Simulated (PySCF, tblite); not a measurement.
# C₆H₉BrN₂: geometry, infrared bands and NMR shifts

Wanted: the infrared bands and NMR shifts of C₆H₉BrN₂ (`CC(C)n1cc(Br)cn1`), by calculation.

Computed with tblite 0.8.0 and PySCF 2.14.0, with density-fitted response routines of our own, on a single molecule in the gas phase. Atoms are numbered from 0 throughout.

**1. The molecule as given**

18 atoms, charge 0, multiplicity 1; geometry from: force field or distance geometry start.

Bonds of the start (Å): C0–C1 1.53, C1–C2 1.51, C1–N3 1.46, N3–C4 1.36, C4–C5 1.36, C5–Br6 1.87, C5–C7 1.40, C7–N8 1.34, N8–N3 1.35, C0–H9 1.10, C0–H10 1.09, C0–H11 1.10, C1–H12 1.08, C2–H13 1.09, C2–H14 1.10, C2–H15 1.10, C4–H16 1.08, C7–H17 1.07.

**2. Geometry optimisation with GFN2-xTB**

The job: settings as JSON, then the geometry in Å.

```
{"job": {"kind": "relax", "xc": "GFN2-xTB", "basis": "xTB"}, "charge": 0, "multiplicity": 1}
C     -1.703500    -1.000400     0.543500
C     -0.905800    -0.268900    -0.538900
C     -1.573800     1.018800    -0.962000
N      0.470100    -0.026400    -0.100000
C      1.604700    -0.538400    -0.659600
C      2.635500    -0.043900     0.078900
Br     4.469800    -0.326300    -0.148700
C      2.058800     0.745400     1.084500
N      0.723800     0.748300     0.981800
H     -2.714400    -1.250500     0.175400
H     -1.221900    -1.930500     0.843000
H     -1.837700    -0.385100     1.444200
H     -0.837700    -0.930700    -1.394400
H     -1.695500     1.718400    -0.130600
H     -1.001300     1.538500    -1.738300
H     -2.580900     0.818400    -1.361400
H      1.577400    -1.178700    -1.529600
H      2.523900     1.298300     1.874000
```

Launch:

```sh
$ OMP_NUM_THREADS=1 python probes_run.py task.json out
```

This one command runs all jobs of the session in turn.

The program printed:

```text
step      E/eV     max force
  0    -744.60474    2.070
  1    -744.68239    0.696
  2    -744.69573    0.265
  3    -744.70045    0.215
  4    -744.70482    0.163
  5    -744.70715    0.125
  6    -744.71072    0.120
  7    -744.71330    0.128
  8    -744.71568    0.142
  9    -744.71760    0.138
 10    -744.71906    0.092
 11    -744.71989    0.055
 12    -744.72047    0.059
 13    -744.72108    0.094
 14    -744.72173    0.087
 15    -744.72226    0.056
 16    -744.72262    0.045
 17    -744.72293    0.051
 18    -744.72329    0.053
 19    -744.72370    0.050
 20    -744.72416    0.050
 21    -744.72467    0.055
 22    -744.72518    0.053
 23    -744.72556    0.044
 24    -744.72579    0.031
 25    -744.72594    0.037
 26    -744.72605    0.032
 27    -744.72614    0.021
 28    -744.72620    0.017
 29    -744.72624    0.016
 30    -744.72630    0.020
 31    -744.72637    0.027
 32    -744.72645    0.023
 33    -744.72651    0.020
 34    -744.72657    0.026
 35    -744.72665    0.030
 36    -744.72675    0.035
 37    -744.72686    0.028
 38    -744.72695    0.028
 39    -744.72705    0.030
 40    -744.72717    0.030
 41    -744.72726    0.028
 42    -744.72732    0.021
 43    -744.72736    0.021
 44    -744.72739    0.016
 45    -744.72743    0.020
 46    -744.72746    0.012
 47    -744.72748    0.007
```

Relaxation path: (not every step is listed)

| step | energy from step 0 (eV) | largest force (eV/Å) |
| --- | --- | --- |
| 0 | 0.0000 | 2.0704 |
| 1 | -0.0777 | 0.6965 |
| 2 | -0.0910 | 0.2651 |
| 3 | -0.0957 | 0.2151 |
| 4 | -0.1001 | 0.1631 |
| 5 | -0.1024 | 0.1248 |
| 6 | -0.1060 | 0.1202 |
| 7 | -0.1086 | 0.1276 |
| 8 | -0.1109 | 0.1417 |
| 11 | -0.1151 | 0.0554 |
| 14 | -0.1170 | 0.0872 |
| 17 | -0.1182 | 0.0505 |
| 20 | -0.1194 | 0.0498 |
| 23 | -0.1208 | 0.0443 |
| 26 | -0.1213 | 0.0324 |
| 29 | -0.1215 | 0.0164 |
| 32 | -0.1217 | 0.0227 |
| 35 | -0.1219 | 0.0303 |
| 38 | -0.1222 | 0.0281 |
| 41 | -0.1225 | 0.0276 |
| 42 | -0.1226 | 0.0214 |
| 43 | -0.1226 | 0.0211 |
| 44 | -0.1227 | 0.0165 |
| 45 | -0.1227 | 0.0196 |
| 46 | -0.1227 | 0.0120 |
| 47 | -0.1227 | 0.0071 |

Close pairs (by a distance rule), those that changed most:

| bond | before (Å) | after (Å) | change (Å) |
| --- | --- | --- | --- |
| N3–N8 | 1.355 | 1.328 | -0.027 |
| C7–N8 | 1.339 | 1.317 | -0.022 |
| N3–C4 | 1.365 | 1.344 | -0.020 |
| C4–C5 | 1.361 | 1.380 | +0.019 |
| C0–H9 | 1.105 | 1.086 | -0.018 |
| C1–N3 | 1.464 | 1.448 | -0.017 |
| C2–H15 | 1.102 | 1.086 | -0.016 |
| C1–C2 | 1.511 | 1.527 | +0.015 |

The end geometry stands in the next job.

**3. Vibrational analysis with GFN2-xTB**

The job: settings as JSON, then the geometry in Å.

```
{"job": {"kind": "ir", "xc": "GFN2-xTB", "basis": "xTB"}, "charge": 0, "multiplicity": 1}
C     -1.688715    -0.995939     0.547555
C     -0.912498    -0.302403    -0.569042
C     -1.561085     1.023599    -0.958329
N      0.444062    -0.058190    -0.126612
C      1.582675    -0.530361    -0.663047
C      2.608684    -0.022073     0.107229
Br     4.453271    -0.318653    -0.135147
C      1.983511     0.752817     1.092395
N      0.677746     0.713690     0.927913
H     -2.712073    -1.181157     0.234179
H     -1.223353    -1.945067     0.803357
H     -1.694170    -0.361315     1.429436
H     -0.847956    -0.959225    -1.443514
H     -1.564287     1.688603    -0.099036
H     -1.006517     1.498230    -1.764560
H     -2.583253     0.859377    -1.286844
H      1.604951    -1.172156    -1.519780
H      2.430249     1.316542     1.885559
```

The program printed:

```text
mode    cm-1     km/mol
  1      22.8      0.14
  2     101.9      0.92
  3     137.4      0.02
  4     189.0      0.11
  5     216.0      0.77
  6     217.7      2.48
  7     244.3      0.43
  8     300.1      2.61
  9     364.4      3.85
 10     404.4      3.84
 11     512.1      2.30
 12     592.4      1.15
 13     643.5      0.91
 14     678.7      1.67
 15     770.4     10.05
 16     836.7      1.76
 17     915.5     20.12
 18     925.1      1.99
 19     946.5      2.74
 20     975.3      0.45
 21     992.1     34.21
 22    1060.5     11.36
 23    1096.8     11.28
 24    1135.0      1.20
 25    1143.8      5.41
 26    1178.6      5.56
 27    1286.0     41.74
 28    1298.7      4.91
 29    1321.4     58.31
 30    1369.1      1.63
 31    1390.0     11.69
 32    1395.6     11.11
 33    1409.8      7.32
 34    1444.5     24.69
 35    1475.7      2.83
 36    1484.5      0.56
 37    1486.7      7.36
 38    1496.8      6.07
 39    1517.2      6.51
 40    2936.2     30.56
 41    3040.6     34.49
 42    3042.1     12.30
 43    3052.9      3.52
 44    3057.5     51.57
 45    3058.2      1.33
 46    3061.5     21.44
 47    3181.3      6.13
 48    3188.3      6.11
```

Which atoms move in the most intense modes:

| cm⁻¹ | km/mol | atoms |
| --- | --- | --- |
| 992 | 34.2 | N8 31 %, C4 22 %, H17 13 % |
| 1286 | 41.7 | H12 36 %, C1 25 %, N3 11 % |
| 1321 | 58.3 | N3 44 %, H12 17 %, C5 16 %, C7 11 % |
| 1444 | 24.7 | N3 46 %, C4 20 % |
| 2936 | 30.6 | H12 93 % |
| 3041 | 34.5 | H10 45 %, H14 43 % |
| 3058 | 51.6 | H15 48 %, H9 44 % |
| 3062 | 21.4 | H11 53 %, H13 38 % |

**4. NMR shieldings: PBE0/pcSseg-1**

Same as in step 3 but for these lines:

```diff
@@ -1,2 +1,2 @@
-{"job": {"kind": "ir", "xc": "GFN2-xTB", "basis": "xTB"}, "charge": 0, "multiplicity": 1}
+{"job": {"kind": "nmr", "xc": "PBE0", "basis": "pcSseg-1"}, "charge": 0, "multiplicity": 1}
 C     -1.688715    -0.995939     0.547555
```

Method: GIAO PBE0/pcSseg-1 NMR shielding, non-relativistic, gas phase.

The program printed:

```text
coarse grid: 70904 points
cycle   1  E = -2916.6236845277  dE =  3.336e-01  |g| = 8.136e-01  |ddm| = 4.150e+00
cycle   2  E = -2916.5994920350  dE =  2.419e-02  |g| = 6.895e-01  |ddm| = 9.570e-01
cycle   3  E = -2916.6647493283  dE = -6.526e-02  |g| = 2.820e-01  |ddm| = 7.023e-01
cycle   4  E = -2916.6803348530  dE = -1.559e-02  |g| = 7.984e-02  |ddm| = 2.717e-01
cycle   5  E = -2916.6816777825  dE = -1.343e-03  |g| = 1.401e-02  |ddm| = 7.753e-02
cycle   6  E = -2916.6817152363  dE = -3.745e-05  |g| = 6.752e-03  |ddm| = 1.736e-02
cycle   7  E = -2916.6817247068  dE = -9.471e-06  |g| = 1.985e-03  |ddm| = 7.509e-03
final grid: 150656 points
cycle   8  E = -2916.6817515407  dE =  2.265e-06  |g| = 3.739e-03  |ddm| = 5.748e-03
cycle   9  E = -2916.6817419440  dE =  9.597e-06  |g| = 7.473e-03  |ddm| = 1.042e-02
cycle  10  E = -2916.6817547431  dE = -1.280e-05  |g| = 3.189e-04  |ddm| = 7.024e-03
cycle  11  E = -2916.6817547680  dE = -2.483e-08  |g| = 7.535e-05  |ddm| = 3.398e-04
cycle  12  E = -2916.6817547692  dE = -1.200e-09  |g| = 1.858e-05  |ddm| = 7.538e-05
cycle  13  E = -2916.6817547692  dE = -6.821e-11  |g| = 2.694e-06  |ddm| = 1.378e-05
converged SCF energy = -2916.6817547692

GIAO shielding tensors (ppm)
atom      isotropic    diamagn.    paramagn.     s11        s22        s33       span
  0 C      161.444     247.005     -85.560    145.187    153.961    185.186     39.999
  1 C      129.939     243.064    -113.125    108.128    122.040    159.649     51.521
  2 C      161.465     246.852     -85.387    145.206    153.970    185.220     40.014
  3 N       18.171     330.911    -312.740    -83.129      9.548    128.095    211.223
  4 C       53.826     250.297    -196.471    -22.023     61.585    121.915    143.938
  5 C       72.836     264.580    -191.744      7.396     87.514    123.598    116.202
  6 Br    2289.464    3120.588    -831.124   1783.069   2113.573   2971.751   1188.682
  7 C       42.390     249.391    -207.001    -41.217     45.715    122.671    163.887
  8 N      -69.442     322.803    -392.246   -311.940    -85.940    189.553    501.492
  9 H       30.561      29.295       1.267     26.445     27.756     37.484     11.039
 10 H       30.349      30.008       0.341     25.970     28.682     36.395     10.425
 11 H       29.492      29.992      -0.500     25.141     29.234     34.099      8.958
 12 H       27.638      32.140      -4.502     23.564     27.903     31.446      7.882
 13 H       29.488      29.885      -0.397     25.135     29.230     34.099      8.964
 14 H       30.348      29.830       0.519     25.970     28.677     36.398     10.428
 15 H       30.563      29.171       1.391     26.444     27.758     37.486     11.042
 16 H       24.423      32.455      -8.032     20.839     23.794     28.636      7.797
 17 H       24.110      30.718      -6.607     20.642     23.765     27.924      7.282
```

Wall time 45 s (1 thread of Arm Neoverse V1, shared host); peak memory 0.94 GiB.

The references, computed at this level on geometries of the same kind, shield at (ppm): ¹H TMS 31.72, ¹³C TMS 186.9, ¹⁵N NH3 267.7, ⁷⁹Br HBr 2622. Their shielding less the atom's gives the shift. The references are single molecules in the gas phase, so shifts against H2O, NH3, PH3, H3PO4 or CFCl3 are not on the usual liquid scales and can be off by tens of ppm. Atoms listed in one row are averaged.

| atoms | environment | σ (ppm) | δ (ppm) | δ scaled to CDCl3 |
| --- | --- | --- | --- | --- |
| C7 | aromatic CH next to a ring nitrogen | 42.4 | 144.5 | 139.2 |
| C4 | aromatic CH next to a ring nitrogen | 53.8 | 133.1 | 128.0 |
| C5 | aromatic carbon bearing bromine | 72.8 | 114.1 | 94.6 |
| C1 | sp3 CH bonded to N | 129.9 | 57.0 | 53.7 |
| C0, C2 | methyl carbon | 161.5 | 25.5 | 22.9 |
| H17 | hydrogen on an aromatic CH next to a ring nitrogen | 24.11 | 7.61 | 7.28 |
| H16 | hydrogen on an aromatic CH next to a ring nitrogen | 24.42 | 7.29 | 6.98 |
| H12 | hydrogen on an sp3 CH bonded to N | 27.64 | 4.08 | 3.95 |
| H9, H10, H11, H13, H14, H15 | hydrogen on a methyl carbon | 30.13 | 1.58 | 1.60 |
| N8 | pyridine-type nitrogen of an azole | -69.4 | 337.2 | – |
| N3 | pyrrole-type ring nitrogen | 18.2 | 249.6 | – |
| Br6 | bromine bonded to C | 2289 | 333 | – |

The scaled column applies a straight-line fit of computed shieldings to shifts measured in CDCl3, with any fitted terms for Cl, Br or S neighbours (root-mean-square error 0.16 ppm for H, 1.9 ppm for C).

Charges from the same density, by scheme (e):

| atoms | Mulliken | IAO | Hirshfeld | ESP fit |
| --- | --- | --- | --- | --- |
| C0, C2 | -0.20 | -0.43 | -0.12 | -0.36 |
| C1 | -0.11 | 0.01 | 0.04 | 0.09 |
| N3 | -0.42 | 0.05 | 0.05 | 0.42 |
| C4 | 0.36 | -0.12 | -0.03 | -0.11 |
| C5 | -0.37 | -0.17 | -0.06 | -0.36 |
| Br6 | -0.12 | 0.02 | -0.03 | 0.00 |
| C7 | 0.25 | -0.08 | -0.04 | 0.22 |
| N8 | -0.23 | -0.25 | -0.12 | -0.52 |

Mayer bond orders: C0–C1 1.03, C1–C2 1.03, C1–N3 0.86, N3–C4 1.13, C4–C5 1.35, C5–Br6 1.01, C5–C7 1.29, C7–N8 1.52, N8–N3 1.21.

Ring of atoms N3, C4, C5, C7, N8: NICS(0) -13.4, NICS(1) -11.4, NICS(1)zz -28.4 ppm (means of both faces).

**5. Summary of results**

| quantity | value |
| --- | --- |
| strongest single infrared mode (GFN2-xTB) | 1321 cm⁻¹, 58 km/mol |
| zero-point energy (GFN2-xTB) | 89.5 kcal/mol |
| ¹³C shifts against TMS (PBE0/pcSseg-1, means over atoms taken as alike) | 144.5, 133.1, 114.1, 57.0, 25.5 ppm |
| ¹H shifts against TMS (PBE0/pcSseg-1, means over atoms taken as alike) | 7.61, 7.29, 4.08, 1.58 ppm |
| ¹⁵N shifts against NH3 (PBE0/pcSseg-1) | 337.2, 249.6 ppm |
| ⁷⁹Br shifts against HBr (PBE0/pcSseg-1) | 333 ppm |

**Reading.** The optimisation took 47 steps and gained 0.123 eV; among the close pairs (by a distance rule), N3–N8 changed most, from 1.355 to 1.328 Å. All 48 modes are real, so the xTB geometry is a minimum. The strongest single mode, at 1321 cm⁻¹, moves mainly N3, H12 and C5. GFN2-xTB is a fitted tight-binding method: band positions and strengths are rough. Its intensities can rank the bands wrongly. C5 stands next to heavy halogen, whose spin-orbit shielding this run leaves out, so the computed shift lies too far downfield, most of all for carbon beside Br or I. At PBE0/pcSseg-1: The widest tensor belongs to Br6: span 1189 ppm, with a paramagnetic part of -831 ppm. NICS(1)zz of -28 ppm above the planar ring from N3 marks a diatropic (aromatic) ring current. Spin-orbit coupling is left out, which matters for shieldings and couplings at and beside the heavy atoms.
